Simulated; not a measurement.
**CH4FOSb: rigid torsion scan from a Python script**

The task is a rigid torsion scan, for CH4FOSb. SMILES: C[O][SbH][F].

Computed with an electronic-structure code through its Python package. Level of theory: Hartree-Fock/def2-SVP.

## 1. The system

Bond lengths: C1–O2 1.340 Å, O2–Sb3 2.033 Å, Sb3–F4 2.096 Å, C1–H5 1.135 Å, C1–H6 1.150 Å, C1–H7 1.085 Å, Sb3–H8 1.728 Å. Angles: C1–O2–Sb3 105.5°, O2–C1–H5 110.6°, O2–C1–H6 112.6°, O2–C1–H7 114.2°, H5–C1–H6 102.0°, H5–C1–H7 106.6°, H6–C1–H7 110.0°, O2–Sb3–F4 91.1°, O2–Sb3–H8 91.8°, F4–Sb3–H8 90.5°.

No structure file is read: the coordinates are typed or built in the script.

## 2. The script

The input, run_torsion.py:

```python
"""Energy of CH4FOSb as one group turns about a bond."""

import dft
from ase import Atoms

atoms = Atoms(["C", "O", "Sb", "F", "H", "H", "H", "H"], positions=[
    (-0.8507, 0.7797, 0.1254),
    (0.4468, 0.5594, 0.3755),
    (0.9979, -0.9302, -0.8931),
    (2.8831, -1.0593, 0.0147),
    (-1.2411, 1.6314, 0.7664),
    (-1.0348, 1.1767, -0.9383),
    (-1.492, -0.0733, 0.3197),
    (0.383, -2.1416, 0.1741),
])

# relax first, so that the scan starts from a minimum
first = (
    dft.Crystal.molecule_from_ase(atoms).calculation()
    .basis(gaussian="def2-SVP")
    .functional("hf")
    .relax(force_tolerance=0.02, max_steps=80)
)
atoms.positions = first.run(threads=1).report["positions_ang"]

start = atoms.get_dihedral(0, 1, 2, 3)
energies = {}
for turn in range(0, 360, 40):
    turned = atoms.copy()
    turned.set_dihedral(0, 1, 2, 3, start + turn, indices=[2, 3, 7])
    setup = (
        dft.Crystal.molecule_from_ase(turned).calculation()
        .basis(gaussian="def2-SVP")
        .functional("hf")
    )
    energies[round((start + turn) % 360)] = setup.run(threads=1).report["free_energy_ev"]
floor = min(energies.values())
print("dihedral C0-O1-Sb2-F3 (deg)   E - E(min) (kJ/mol)")
for angle, e in sorted(energies.items()):
    print(f"{angle:8d} {96.485332 * (e - floor):14.3f}  " + "#" * int(30 * (e - floor) / max(max(energies.values()) - floor, 1e-9)))
```

## 3. What the engine is handed

The engine receives this input (first run):

```yaml
crystal:
  periodic: [false, false, false]
  atoms:
    - { symbol: C, position_ang: [-0.8507, 0.7797, 0.1254] }
    - { symbol: O, position_ang: [0.4468, 0.5594, 0.3755] }
    - { symbol: Sb, position_ang: [0.9979, -0.9302, -0.8931] }
    - { symbol: F, position_ang: [2.8831, -1.0593, 0.0147] }
    - { symbol: H, position_ang: [-1.2411, 1.6314, 0.7664] }
    - { symbol: H, position_ang: [-1.0348, 1.1767, -0.9383] }
    - { symbol: H, position_ang: [-1.492, -0.0733, 0.3197] }
    - { symbol: H, position_ang: [0.383, -2.1416, 0.1741] }
basis:
  gaussian:
    orbitals: def2-SVP
hamiltonian:
  xc: hf
relax:
  f_tol: 0.02
  max_steps: 80
```

## 4. Launch

Started as:

```console
$ python run_torsion.py
```

Standard output:

```text
dihedral C0-O1-Sb2-F3 (deg)   E - E(min) (kJ/mol)
      39          9.659  #############
      79          6.411  ########
     119         11.510  ###############
     159         21.239  #############################
     199         21.910  ##############################
     239         13.906  ###################
     279          4.037  #####
     319          0.000
     359          8.308  ###########
```

It took 41 s on 1 thread of Intel Xeon 6975P-C (Granite Rapids), shared host; peak memory 0.25 GiB.

## 5. How the relaxation of run 0 went

Step by step:

| step | E - E(step 1) (eV) | largest force component (eV/Å) |
| --- | --- | --- |
| 1 | 0.0000 | 3.4016 |
| 2 | -0.6240 | 1.3128 |
| 3 | -0.7340 | 0.5564 |
| 4 | -0.7627 | 0.3978 |
| 5 | -0.7715 | 0.5875 |
| 6 | -0.7939 | 0.2132 |
| 7 | -0.7946 | 0.6629 |
| 8 | -0.8513 | 0.4718 |
| 9 | -0.8829 | 0.2358 |
| 10 | -0.8872 | 0.2471 |
| 11 | -0.8880 | 0.5960 |
| 12 | -0.9037 | 0.2777 |
| 13 | -0.9087 | 0.2680 |
| 14 | -0.9094 | 0.2506 |
| 15 | -0.9126 | 0.0507 |
| 16 | -0.9130 | 0.0343 |
| 17 | -0.9136 | 0.0267 |
| 18 | -0.9138 | 0.0213 |
| 19 | -0.9139 | 0.0213 |
| 20 | -0.9139 | 0.0061 |

Step 1 is the start.

Before: Bond lengths: C1–O2 1.340 Å, O2–Sb3 2.033 Å, Sb3–F4 2.096 Å, C1–H5 1.135 Å, C1–H6 1.150 Å, C1–H7 1.085 Å, Sb3–H8 1.728 Å. Angles: C1–O2–Sb3 105.5°, O2–C1–H5 110.6°, O2–C1–H6 112.6°, O2–C1–H7 114.2°, H5–C1–H6 102.0°, H5–C1–H7 106.6°, H6–C1–H7 110.0°, O2–Sb3–F4 91.1°, O2–Sb3–H8 91.8°, F4–Sb3–H8 90.5°.

After: Bond lengths: C1–O2 1.394 Å, O2–Sb3 1.946 Å, Sb3–F4 1.921 Å, C1–H5 1.093 Å, C1–H6 1.097 Å, C1–H7 1.090 Å, Sb3–H8 1.699 Å. Angles: C1–O2–Sb3 125.5°, O2–C1–H5 111.5°, O2–C1–H6 112.5°, O2–C1–H7 108.6°, H5–C1–H6 108.1°, H5–C1–H7 108.2°, H6–C1–H7 107.8°, O2–Sb3–F4 96.9°, O2–Sb3–H8 91.7°, F4–Sb3–H8 94.0°.

Run 0 is this relaxation; the runs after it count from 1.

## 6. The engine's runs

The 9 runs, in the order started:

```csv
run,turn (°),energy from run 7 (eV),SCF cycles,CPU time (s)
1,0,0.0664,13,0.72
2,40,0.1193,13,0.74
3,80,0.2201,13,0.72
4,120,0.2271,13,0.75
5,160,0.1441,13,0.75
6,200,0.0418,13,0.79
7,240,0.0000,13,0.72
8,280,0.0861,13,0.72
9,320,0.1001,13,0.74
```

## 7. Summary of results

| quantity | value |
| --- | --- |
| runs compared | 9 |
| range of energy | 0.227 eV |
| lowest point, turn (°) | 240 |

The lowest point lies at a turn of 240°, the highest 0.227 eV (21.9 kJ/mol) above it at 120°. The grid can miss the true lowest and highest points, and the rest of the molecule is held rigid. Run 0: The relaxation took 19 moves; the largest shift is 1.329 Å, of atom 2 (O). So large a move can change the bonding: the results belong to the relaxed structure. The scan is rigid and the energies are electronic, in a modest basis. With rigid groups the curve can differ much from the relaxed path, the start wasn't checked as a minimum of this torsion, and equivalent turns needn't return to the same energy. def2 sets replace the cores of elements past krypton by effective core potentials.
